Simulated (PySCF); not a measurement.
# C3H6ClGa: core binding energies at several levels of theory, part 2 of 2

PySCF 2.14.0. Atoms count from 0. The steps go on from the part before.

### 7 Core-electron binding energies: HF, X2C

What the job is given:

```
{"job": {"kind": "xps", "xc": "HF"}, "charge": 0, "multiplicity": 1}
Cl     2.814369    -0.350574     0.321274
Ga     1.302370     1.055774     0.990850
C     -0.451212     0.487416     0.415422
C     -0.738417    -1.000263     0.319847
C     -0.586138    -0.208690    -0.927320
H      1.838795     2.270577     1.805687
H     -1.301873     1.112055     0.706945
H     -1.738931    -1.333600     0.609059
H      0.063268    -1.699192     0.577559
H     -1.479489     0.016670    -1.516350
H      0.318262    -0.367830    -1.522593
```

With the program's defaults for keys left out, this is: delta-SCF UKS HF, pcX-2 on the ionised atom, pcseg-1 elsewhere, spin-free X2C.

Standard output:

```text
ground state, core basis on atom 0 (Cl), 159 functions
  cycle   1  E = -2516.12415054  |g| = 3.98e-01
  cycle   2  E = -2516.18105839  |g| = 1.67e-01
  cycle   3  E = -2516.18784467  |g| = 4.77e-02
  cycle   4  E = -2516.18865787  |g| = 9.99e-03
  cycle   5  E = -2516.18868833  |g| = 2.91e-03
  cycle   6  E = -2516.18869208  |g| = 8.48e-04
  cycle   7  E = -2516.18869257  |g| = 2.15e-04
  E(ground) = -2516.18869257 Eh
hole in Cl 1s of atom 0
  cycle   1  E = -2411.01216670  |g| = 5.42e+00
  cycle   2  E = -2412.12135012  |g| = 1.15e+00
  cycle   3  E = -2412.23615827  |g| = 1.02e-01
  cycle   4  E = -2412.23795529  |g| = 1.38e-02
  cycle   5  E = -2412.23803370  |g| = 4.64e-03
  cycle   6  E = -2412.23804869  |g| = 1.62e-03
  cycle   7  E = -2412.23805157  |g| = 4.59e-04
  E(ion) = -2412.23805157 Eh   <S^2> = 0.7526   hole on atom = 1.000   binding energy = 2828.641 eV
hole in Cl 2p of atom 0
  cycle   1  E = -2508.19354271  |g| = 1.63e+00
  cycle   2  E = -2508.60357677  |g| = 5.61e-01
  cycle   3  E = -2508.65013120  |g| = 2.86e-02
  cycle   4  E = -2508.65059337  |g| = 1.01e-02
  cycle   5  E = -2508.65067302  |g| = 4.79e-03
  cycle   6  E = -2508.65069642  |g| = 1.68e-03
  cycle   7  E = -2508.65070050  |g| = 4.51e-04
  E(ion) = -2508.65070050 Eh   <S^2> = 0.7575   hole on atom = 1.001   binding energy = 205.119 eV
  2p3/2 = 204.570 eV   2p1/2 = 206.176 eV
ground state, core basis on atom 2 (C), 148 functions
  cycle   1  E = -2516.01076293  |g| = 3.37e-02
  cycle   2  E = -2516.01094267  |g| = 7.10e-03
  cycle   3  E = -2516.01095606  |g| = 3.32e-03
  cycle   4  E = -2516.01095917  |g| = 5.20e-04
  cycle   5  E = -2516.01095933  |g| = 1.76e-04
  E(ground) = -2516.01095933 Eh
hole in C 1s of atom 2
  cycle   1  E = -2504.77130147  |g| = 1.51e+00
  cycle   2  E = -2505.06660075  |g| = 9.11e-01
  cycle   3  E = -2505.34674302  |g| = 1.21e-01
  cycle   4  E = -2505.35340632  |g| = 2.43e-02
  cycle   5  E = -2505.35408461  |g| = 1.50e-02
  cycle   6  E = -2505.35449923  |g| = 8.81e-03
  cycle   7  E = -2505.35472585  |g| = 2.79e-03
  cycle   8  E = -2505.35474644  |g| = 8.01e-04
  cycle   9  E = -2505.35474776  |g| = 3.57e-04
  E(ion) = -2505.35474776 Eh   <S^2> = 0.7947   hole on atom = 1.000   binding energy = 289.970 eV
ground state, core basis on atom 3 (C), 148 functions
  cycle   1  E = -2516.00726016  |g| = 2.86e-02
  cycle   2  E = -2516.00736018  |g| = 7.22e-03
  cycle   3  E = -2516.00737237  |g| = 3.20e-03
  cycle   4  E = -2516.00737511  |g| = 4.05e-04
  E(ground) = -2516.00737511 Eh
hole in C 1s of atom 3
  cycle   1  E = -2504.76181727  |g| = 1.50e+00
  cycle   2  E = -2505.09333279  |g| = 8.30e-01
  cycle   3  E = -2505.32114993  |g| = 1.14e-01
  cycle   4  E = -2505.32699226  |g| = 2.40e-02
  cycle   5  E = -2505.32767410  |g| = 1.51e-02
  cycle   6  E = -2505.32807594  |g| = 8.93e-03
  cycle   7  E = -2505.32829406  |g| = 3.06e-03
  cycle   8  E = -2505.32831892  |g| = 9.00e-04
  cycle   9  E = -2505.32832051  |g| = 3.76e-04
  E(ion) = -2505.32832051 Eh   <S^2> = 0.7919   hole on atom = 1.000   binding energy = 290.592 eV
```

It took 17 s on 1 thread of Arm Neoverse V1, shared host; peak memory 0.52 GiB.

Binding energies by hole, beside the orbital energy of the ground state; the difference holds orbital relaxation and, for a density functional, its self-interaction error:

```csv
hole,stands for,environment,ΔSCF (eV; 2p as the shell's mean),−ε (eV),⟨S²⟩
Cl1s on Cl0,Cl0,chlorine bonded to Ga,2828.64,2862.0,0.753
Cl2p on Cl0,Cl0,chlorine bonded to Ga,205.11,217.5,0.757
C1s on C2,C2,three-membered-ring carbon,289.97,305.8,0.795
C1s on C3,"C3, C4",three-membered-ring carbon,290.59,306.0,0.792
```

Each hole run stands for the others of its class of like atoms.

With the spin-orbit splitting: Cl0 2p3/2 204.57, 2p1/2 206.18 eV. The table gives each 2p level as the mean over the whole 2p shell (two parts 2p3/2, one part 2p1/2), which differs a little from the single hole in the log.

### 8 Core-electron binding energies: SCAN, X2C

The job, as its differences from that of step 7:

```diff
@@ -1,2 +1,2 @@
-{"job": {"kind": "xps", "xc": "HF"}, "charge": 0, "multiplicity": 1}
+{"job": {"kind": "xps", "basis": "pcX-1"}, "charge": 0, "multiplicity": 1}
 Cl     2.814369    -0.350574     0.321274
```

Method: delta-SCF UKS SCAN, pcX-1 on the ionised atom, pcseg-1 elsewhere, spin-free X2C.

Standard output:

```text
ground state, core basis on atom 0 (Cl), 139 functions
  cycle   1  E = -2519.20314838  |g| = 5.05e-01
  cycle   2  E = -2519.08188398  |g| = 8.32e-01
  cycle   3  E = -2519.27322030  |g| = 5.43e-02
  cycle   4  E = -2519.27416521  |g| = 1.86e-02
  cycle   5  E = -2519.27424445  |g| = 8.81e-03
  cycle   6  E = -2519.27426046  |g| = 3.36e-03
  cycle   7  E = -2519.27426205  |g| = 4.18e-04
  E(ground) = -2519.52502185 Eh
hole in Cl 1s of atom 0
  cycle   1  E = -2414.09695567  |g| = 5.47e+00
  cycle   2  E = -2414.77526093  |g| = 2.05e+00
  cycle   3  E = -2415.20172899  |g| = 5.94e-01
  cycle   4  E = -2415.31261560  |g| = 2.52e-01
  cycle   5  E = -2415.34253453  |g| = 1.10e-01
  cycle   6  E = -2415.34898241  |g| = 2.00e-02
  cycle   7  E = -2415.34915257  |g| = 7.27e-03
  cycle   8  E = -2415.34918078  |g| = 3.42e-03
  cycle   9  E = -2415.34918549  |g| = 6.04e-04
  cycle  10  E = -2415.34918479  |g| = 6.61e-05
  E(ion) = -2415.60913979 Eh   <S^2> = 0.7521   hole on atom = 1.000   binding energy = 2827.695 eV
hole in Cl 2p of atom 0
  cycle   1  E = -2511.23331241  |g| = 1.70e+00
  cycle   2  E = -2511.37376356  |g| = 1.15e+00
  cycle   3  E = -2511.68489285  |g| = 1.75e-01
  cycle   4  E = -2511.68895251  |g| = 1.54e-01
  cycle   5  E = -2511.70264886  |g| = 2.63e-02
  cycle   6  E = -2511.70308149  |g| = 6.18e-03
  cycle   7  E = -2511.70310431  |g| = 2.65e-03
  cycle   8  E = -2511.70310628  |g| = 7.31e-04
  cycle   9  E = -2511.70310822  |g| = 2.36e-04
  E(ion) = -2511.96346982 Eh   <S^2> = 0.7516   hole on atom = 1.001   binding energy = 205.760 eV
  2p3/2 = 205.177 eV   2p1/2 = 206.819 eV
ground state, core basis on atom 2 (C), 127 functions
  cycle   1  E = -2519.09355164  |g| = 3.30e-02
  cycle   2  E = -2519.09313649  |g| = 4.97e-02
  cycle   3  E = -2519.09375927  |g| = 4.52e-03
  cycle   4  E = -2519.09376553  |g| = 1.61e-03
  cycle   5  E = -2519.09376621  |g| = 4.36e-04
  E(ground) = -2519.36089087 Eh
hole in C 1s of atom 2
  cycle   1  E = -2507.83455082  |g| = 1.52e+00
  cycle   2  E = -2506.79448980  |g| = 2.03e+00
  cycle   3  E = -2508.34395106  |g| = 4.06e-01
  cycle   4  E = -2508.39850466  |g| = 1.94e-01
  cycle   5  E = -2508.41996816  |g| = 6.99e-02
  cycle   6  E = -2508.42304175  |g| = 1.16e-02
  cycle   7  E = -2508.42312340  |g| = 5.47e-03
  cycle   8  E = -2508.42314378  |g| = 1.53e-03
  cycle   9  E = -2508.42314721  |g| = 7.59e-04
  cycle  10  E = -2508.42314680  |g| = 2.64e-04
  E(ion) = -2508.68861106 Eh   <S^2> = 0.7719   hole on atom = 1.000   binding energy = 290.408 eV
ground state, core basis on atom 3 (C), 127 functions
  cycle   1  E = -2519.09324753  |g| = 4.33e-02
  cycle   2  E = -2519.09261618  |g| = 6.40e-02
  cycle   3  E = -2519.09365820  |g| = 4.86e-03
  cycle   4  E = -2519.09366531  |g| = 3.49e-03
  cycle   5  E = -2519.09366443  |g| = 6.39e-04
  cycle   6  E = -2519.09366599  |g| = 1.04e-04
  E(ground) = -2519.36075336 Eh
hole in C 1s of atom 3
  cycle   1  E = -2507.83659901  |g| = 1.51e+00
  cycle   2  E = -2507.04532207  |g| = 1.88e+00
  cycle   3  E = -2508.35341226  |g| = 3.52e-01
  cycle   4  E = -2508.40263939  |g| = 9.02e-02
  cycle   5  E = -2508.40568848  |g| = 4.69e-02
  cycle   6  E = -2508.40708675  |g| = 9.52e-03
  cycle   7  E = -2508.40714453  |g| = 5.13e-03
  cycle   8  E = -2508.40716119  |g| = 2.41e-03
  cycle   9  E = -2508.40716816  |g| = 9.07e-04
  cycle  10  E = -2508.40716966  |g| = 3.08e-04
  E(ion) = -2508.67318190 Eh   <S^2> = 0.7708   hole on atom = 1.000   binding energy = 290.824 eV
```

It took 16 s on 1 thread of Arm Neoverse V1, shared host; peak memory 0.52 GiB.

The holes in one table. −ε is the ground-state orbital energy:

```csv
hole,stands for,environment,ΔSCF (eV; 2p as the shell's mean),−ε (eV),⟨S²⟩
Cl1s on Cl0,Cl0,chlorine bonded to Ga,2827.70,2763.1,0.752
Cl2p on Cl0,Cl0,chlorine bonded to Ga,205.72,192.8,0.752
C1s on C2,C2,three-membered-ring carbon,290.41,274.0,0.772
C1s on C3,"C3, C4",three-membered-ring carbon,290.82,274.0,0.771
```

Each hole run stands for the others of its class of like atoms.

With the spin-orbit splitting: Cl0 2p3/2 205.18, 2p1/2 206.82 eV. The table gives each 2p level as the mean over the whole 2p shell (two parts 2p3/2, one part 2p1/2), which differs a little from the single hole in the log.

### 9 Core holes by ΔSCF: SCAN, X2C

The job, as its differences from that of step 8:

```diff
@@ -1,2 +1,2 @@
-{"job": {"kind": "xps", "basis": "pcX-1"}, "charge": 0, "multiplicity": 1}
+{"job": {"kind": "xps", "basis": "def2-TZVP"}, "charge": 0, "multiplicity": 1}
 Cl     2.814369    -0.350574     0.321274
```

Level: delta-SCF UKS SCAN, def2-TZVP on the ionised atom, pcseg-1 elsewhere, spin-free X2C.

Standard output:

```text
ground state, core basis on atom 0 (Cl), 136 functions
  cycle   1  E = -2519.04831279  |g| = 5.09e-01
  cycle   2  E = -2518.92431229  |g| = 8.43e-01
  cycle   3  E = -2519.12036373  |g| = 6.01e-02
  cycle   4  E = -2519.12147622  |g| = 2.17e-02
  cycle   5  E = -2519.12160324  |g| = 5.18e-03
  cycle   6  E = -2519.12160421  |g| = 2.35e-03
  cycle   7  E = -2519.12160617  |g| = 9.65e-04
  cycle   8  E = -2519.12160735  |g| = 1.59e-04
  E(ground) = -2519.37144825 Eh
hole in Cl 1s of atom 0
  cycle   1  E = -2413.93577218  |g| = 3.72e+00
  cycle   2  E = -2414.47605947  |g| = 1.62e+00
  cycle   3  E = -2414.91972932  |g| = 4.71e-01
  cycle   4  E = -2415.01228033  |g| = 2.21e-01
  cycle   5  E = -2415.03714365  |g| = 8.49e-02
  cycle   6  E = -2415.04135879  |g| = 9.04e-03
  cycle   7  E = -2415.04138741  |g| = 5.30e-03
  cycle   8  E = -2415.04140441  |g| = 1.66e-03
  cycle   9  E = -2415.04140635  |g| = 4.05e-04
  E(ion) = -2415.30348099 Eh   <S^2> = 0.7518   hole on atom = 1.000   binding energy = 2831.834 eV
hole in Cl 2p of atom 0
  cycle   1  E = -2511.07215685  |g| = 1.62e+00
  cycle   2  E = -2511.16785238  |g| = 1.07e+00
  cycle   3  E = -2511.50113598  |g| = 2.26e-01
  cycle   4  E = -2511.51790757  |g| = 1.61e-01
  cycle   5  E = -2511.53266498  |g| = 2.98e-02
  cycle   6  E = -2511.53324289  |g| = 5.50e-03
  cycle   7  E = -2511.53325789  |g| = 2.73e-03
  cycle   8  E = -2511.53326215  |g| = 9.43e-04
  cycle   9  E = -2511.53326323  |g| = 2.48e-04
  E(ion) = -2511.79314951 Eh   <S^2> = 0.7514   hole on atom = 1.001   binding energy = 206.216 eV
  2p3/2 = 205.648 eV   2p1/2 = 207.269 eV
ground state, core basis on atom 2 (C), 134 functions
  cycle   1  E = -2519.11450853  |g| = 2.79e-02
  cycle   2  E = -2519.11452271  |g| = 2.64e-02
  cycle   3  E = -2519.11472726  |g| = 5.33e-03
  cycle   4  E = -2519.11473660  |g| = 1.21e-03
  cycle   5  E = -2519.11473772  |g| = 6.73e-04
  cycle   6  E = -2519.11473781  |g| = 1.50e-04
  E(ground) = -2519.38233557 Eh
hole in C 1s of atom 2
  cycle   1  E = -2507.85445823  |g| = 1.48e+00
  cycle   2  E = -2506.84796610  |g| = 1.89e+00
  cycle   3  E = -2508.32023166  |g| = 4.63e-01
  cycle   4  E = -2508.40563159  |g| = 1.86e-01
  cycle   5  E = -2508.42525028  |g| = 7.05e-02
  cycle   6  E = -2508.42838372  |g| = 1.23e-02
  cycle   7  E = -2508.42847328  |g| = 5.38e-03
  cycle   8  E = -2508.42849546  |g| = 1.80e-03
  cycle   9  E = -2508.42849896  |g| = 7.82e-04
  cycle  10  E = -2508.42850142  |g| = 3.47e-04
  E(ion) = -2508.69402658 Eh   <S^2> = 0.7713   hole on atom = 1.000   binding energy = 290.844 eV
ground state, core basis on atom 3 (C), 134 functions
  cycle   1  E = -2519.11323550  |g| = 1.67e-02
  cycle   2  E = -2519.11318066  |g| = 2.15e-02
  cycle   3  E = -2519.11329725  |g| = 3.38e-03
  cycle   4  E = -2519.11329909  |g| = 1.15e-03
  cycle   5  E = -2519.11330177  |g| = 5.47e-04
  cycle   6  E = -2519.11330087  |g| = 6.63e-05
  E(ground) = -2519.38092955 Eh
hole in C 1s of atom 3
  cycle   1  E = -2507.85544366  |g| = 1.48e+00
  cycle   2  E = -2507.07525638  |g| = 1.76e+00
  cycle   3  E = -2508.33778393  |g| = 4.00e-01
  cycle   4  E = -2508.40834039  |g| = 8.66e-02
  cycle   5  E = -2508.41139910  |g| = 4.67e-02
  cycle   6  E = -2508.41276071  |g| = 1.01e-02
  cycle   7  E = -2508.41282492  |g| = 5.07e-03
  cycle   8  E = -2508.41284242  |g| = 2.96e-03
  cycle   9  E = -2508.41285046  |g| = 8.89e-04
  cycle  10  E = -2508.41285165  |g| = 3.50e-04
  E(ion) = -2508.67892497 Eh   <S^2> = 0.7701   hole on atom = 1.000   binding energy = 291.216 eV
```

Wall time 18 s (1 thread of Arm Neoverse V1, shared host); peak memory 0.52 GiB.

The holes in one table. −ε is the ground-state orbital energy:

```csv
hole,stands for,environment,ΔSCF (eV; 2p as the shell's mean),−ε (eV),⟨S²⟩
Cl1s on Cl0,Cl0,chlorine bonded to Ga,2831.83,2763.7,0.752
Cl2p on Cl0,Cl0,chlorine bonded to Ga,206.19,193.0,0.751
C1s on C2,C2,three-membered-ring carbon,290.84,274.0,0.771
C1s on C3,"C3, C4",three-membered-ring carbon,291.22,274.0,0.770
```

Each hole run stands for the others of its class of like atoms.

With the spin-orbit splitting: Cl0 2p3/2 205.65, 2p1/2 207.27 eV. The table gives each 2p level as the mean over the whole 2p shell (two parts 2p3/2, one part 2p1/2), which differs a little from the single hole in the log.

### 10 Core-electron binding energies: SCAN, non-relativistic

The job, as its differences from that of step 9:

```diff
@@ -1,2 +1,2 @@
-{"job": {"kind": "xps", "basis": "def2-TZVP"}, "charge": 0, "multiplicity": 1}
+{"job": {"kind": "xps", "x2c": false}, "charge": 0, "multiplicity": 1}
 Cl     2.814369    -0.350574     0.321274
```

With the program's defaults for keys left out, this is: delta-SCF UKS SCAN, pcX-2 on the ionised atom, pcseg-1 elsewhere, non-relativistic.

Standard output:

```text
ground state, core basis on atom 0 (Cl), 159 functions
  cycle   1  E = -2502.61922357  |g| = 6.84e-01
  cycle   2  E = -2502.49296955  |g| = 8.47e-01
  cycle   3  E = -2502.68638152  |g| = 1.78e-01
  cycle   4  E = -2502.69470078  |g| = 3.42e-02
  cycle   5  E = -2502.69494717  |g| = 1.56e-02
  cycle   6  E = -2502.69499475  |g| = 5.46e-03
  cycle   7  E = -2502.69500266  |g| = 1.13e-03
  cycle   8  E = -2502.69500175  |g| = 2.76e-04
  E(ground) = -2502.94381895 Eh
hole in Cl 1s of atom 0
  cycle   1  E = -2397.90001154  |g| = 5.42e+00
  cycle   2  E = -2398.51975680  |g| = 2.07e+00
  cycle   3  E = -2398.96747669  |g| = 6.17e-01
  cycle   4  E = -2399.09252565  |g| = 2.79e-01
  cycle   5  E = -2399.12910870  |g| = 1.24e-01
  cycle   6  E = -2399.13733346  |g| = 2.00e-02
  cycle   7  E = -2399.13748330  |g| = 8.89e-03
  cycle   8  E = -2399.13751632  |g| = 3.57e-03
  cycle   9  E = -2399.13752548  |g| = 9.63e-04
  cycle  10  E = -2399.13752484  |g| = 1.42e-04
  E(ion) = -2399.39696192 Eh   <S^2> = 0.7521   hole on atom = 1.000   binding energy = 2817.653 eV
hole in Cl 2p of atom 0
  cycle   1  E = -2494.65761427  |g| = 1.70e+00
  cycle   2  E = -2494.76185831  |g| = 1.19e+00
  cycle   3  E = -2495.10210558  |g| = 2.03e-01
  cycle   4  E = -2495.10935250  |g| = 1.69e-01
  cycle   5  E = -2495.12549493  |g| = 3.22e-02
  cycle   6  E = -2495.12608394  |g| = 8.46e-03
  cycle   7  E = -2495.12612941  |g| = 3.80e-03
  cycle   8  E = -2495.12613858  |g| = 8.46e-04
  cycle   9  E = -2495.12613757  |g| = 2.93e-04
  E(ion) = -2495.38539331 Eh   <S^2> = 0.7516   hole on atom = 1.001   binding energy = 205.675 eV
  2p3/2 = 205.103 eV   2p1/2 = 206.728 eV
ground state, core basis on atom 2 (C), 148 functions
  cycle   1  E = -2502.67393804  |g| = 4.39e-02
  cycle   2  E = -2502.67390867  |g| = 2.50e-02
  cycle   3  E = -2502.67403677  |g| = 1.43e-02
  cycle   4  E = -2502.67409733  |g| = 2.68e-03
  cycle   5  E = -2502.67409935  |g| = 6.47e-04
  cycle   6  E = -2502.67409945  |g| = 1.39e-04
  E(ground) = -2502.94147534 Eh
hole in C 1s of atom 2
  cycle   1  E = -2491.41795783  |g| = 1.52e+00
  cycle   2  E = -2490.36675037  |g| = 2.06e+00
  cycle   3  E = -2491.93514825  |g| = 3.92e-01
  cycle   4  E = -2491.98463079  |g| = 1.97e-01
  cycle   5  E = -2492.00607550  |g| = 6.73e-02
  cycle   6  E = -2492.00871786  |g| = 1.24e-02
  cycle   7  E = -2492.00880121  |g| = 7.84e-03
  cycle   8  E = -2492.00883840  |g| = 1.77e-03
  cycle   9  E = -2492.00884107  |g| = 9.33e-04
  cycle  10  E = -2492.00884115  |g| = 3.16e-04
  E(ion) = -2492.27455077 Eh   <S^2> = 0.7726   hole on atom = 1.000   binding energy = 290.262 eV
ground state, core basis on atom 3 (C), 148 functions
  cycle   1  E = -2502.67266148  |g| = 3.95e-02
  cycle   2  E = -2502.67261917  |g| = 1.94e-02
  cycle   3  E = -2502.67262654  |g| = 1.80e-02
  cycle   4  E = -2502.67271063  |g| = 1.16e-03
  cycle   5  E = -2502.67271125  |g| = 4.78e-04
  E(ground) = -2502.94004128 Eh
hole in C 1s of atom 3
  cycle   1  E = -2491.41712731  |g| = 1.51e+00
  cycle   2  E = -2490.58684199  |g| = 1.93e+00
  cycle   3  E = -2491.93834016  |g| = 3.46e-01
  cycle   4  E = -2491.98537054  |g| = 9.90e-02
  cycle   5  E = -2491.98904840  |g| = 4.57e-02
  cycle   6  E = -2491.99029604  |g| = 1.18e-02
  cycle   7  E = -2491.99037836  |g| = 6.31e-03
  cycle   8  E = -2491.99040217  |g| = 2.71e-03
  cycle   9  E = -2491.99040879  |g| = 1.20e-03
  cycle  10  E = -2491.99041229  |g| = 3.43e-04
  E(ion) = -2492.25657800 Eh   <S^2> = 0.7717   hole on atom = 1.000   binding energy = 290.712 eV
```

Wall time 19 s (1 thread of Arm Neoverse V1, shared host); peak memory 0.52 GiB.

Binding energies by hole, beside the orbital energy of the ground state; the difference holds orbital relaxation and, for a density functional, its self-interaction error:

```
       hole  stands for                 environment  ΔSCF (eV; 2p as the shell's mean)  −ε (eV)   ⟨S²⟩
Cl1s on Cl0         Cl0       chlorine bonded to Ga                            2817.65   2753.0  0.752
Cl2p on Cl0         Cl0       chlorine bonded to Ga                             205.64    192.7  0.752
  C1s on C2          C2  three-membered-ring carbon                             290.26    274.0  0.773
  C1s on C3      C3, C4  three-membered-ring carbon                             290.71    274.0  0.772
```

Each hole run stands for the others of its class of like atoms.

With the spin-orbit splitting: Cl0 2p3/2 205.10, 2p1/2 206.73 eV. The table gives each 2p level as the mean over the whole 2p shell (two parts 2p3/2, one part 2p1/2), which differs a little from the single hole in the log.

### 11 Outcome

What follows sums up all 2 parts.

| quantity | value |
| --- | --- |
| point group | Cs |
| rotational constants (main isotopes) | 3.86, 1.92, 1.43 GHz |
| C1s binding energies, SCAN/pcX-2 | C3 290.82, C2 290.39 eV |
| Cl1s binding energies, SCAN/pcX-2 | Cl0 2827.68 eV |
| Cl2p binding energies, SCAN/pcX-2 | Cl0 205.63 eV |
| C1s binding energies, B3LYP/pcX-2 | C3 290.90, C2 290.42 eV |
| Cl1s binding energies, B3LYP/pcX-2 | Cl0 2825.24 eV |
| Cl2p binding energies, B3LYP/pcX-2 | Cl0 205.24 eV |
| C1s binding energies, PBE0/pcX-2 | C3 290.38, C2 289.95 eV |
| Cl1s binding energies, PBE0/pcX-2 | Cl0 2824.63 eV |
| Cl2p binding energies, PBE0/pcX-2 | Cl0 205.06 eV |
| C1s binding energies, PBE/pcX-2 | C3 290.01, C2 289.62 eV |
| Cl1s binding energies, PBE/pcX-2 | Cl0 2823.17 eV |
| Cl2p binding energies, PBE/pcX-2 | Cl0 204.62 eV |
| C1s binding energies, HF/pcX-2 | C3 290.59, C2 289.97 eV |
| Cl1s binding energies, HF/pcX-2 | Cl0 2828.64 eV |
| Cl2p binding energies, HF/pcX-2 | Cl0 205.11 eV |
| C1s binding energies, SCAN/pcX-1 | C3 290.82, C2 290.41 eV |
| Cl1s binding energies, SCAN/pcX-1 | Cl0 2827.70 eV |
| Cl2p binding energies, SCAN/pcX-1 | Cl0 205.72 eV |
| C1s binding energies, SCAN/def2-TZVP | C3 291.22, C2 290.84 eV |
| Cl1s binding energies, SCAN/def2-TZVP | Cl0 2831.83 eV |
| Cl2p binding energies, SCAN/def2-TZVP | Cl0 206.19 eV |
| C1s binding energies, SCAN/pcX-2, non-relativistic | C3 290.71, C2 290.26 eV |
| Cl1s binding energies, SCAN/pcX-2, non-relativistic | Cl0 2817.65 eV |
| Cl2p binding energies, SCAN/pcX-2, non-relativistic | Cl0 205.64 eV |

What this shows: Single values in the summary come from the first sound run of each kind (SCAN/pcX-2), which need not be the best level. The start of the PBE0/def2-SVP relaxation was shaken at random by about 0.01 Å, so part of the energy gained, and of the first lengths quoted, undoes that. Relaxing lowered the energy by 0.242 eV in 16 steps; the close pair that moved most is Ga1–C2, from 2.040 to 1.931 Å. No frequency check was run at this level, so the end point may be a saddle. At B3LYP/pcX-2: The C1s levels kept as sound span 0.48 eV, from C2 (three-membered-ring carbon) up to C3 (three-membered-ring carbon). At PBE0/pcX-2: C3 (three-membered-ring carbon) binds its C1s electron 0.42 eV more tightly than C2 (three-membered-ring carbon). At PBE/pcX-2: The C1s levels kept as sound span 0.40 eV, from C2 (three-membered-ring carbon) up to C3 (three-membered-ring carbon). At HF/pcX-2: The C1s levels kept as sound span 0.62 eV, from C2 (three-membered-ring carbon) up to C3 (three-membered-ring carbon). At SCAN/def2-TZVP: The C1s levels kept as sound span 0.37 eV, from C2 (three-membered-ring carbon) up to C3 (three-membered-ring carbon). At SCAN/pcX-2, non-relativistic: The C1s levels kept as sound span 0.45 eV, from C2 (three-membered-ring carbon) up to C3 (three-membered-ring carbon).
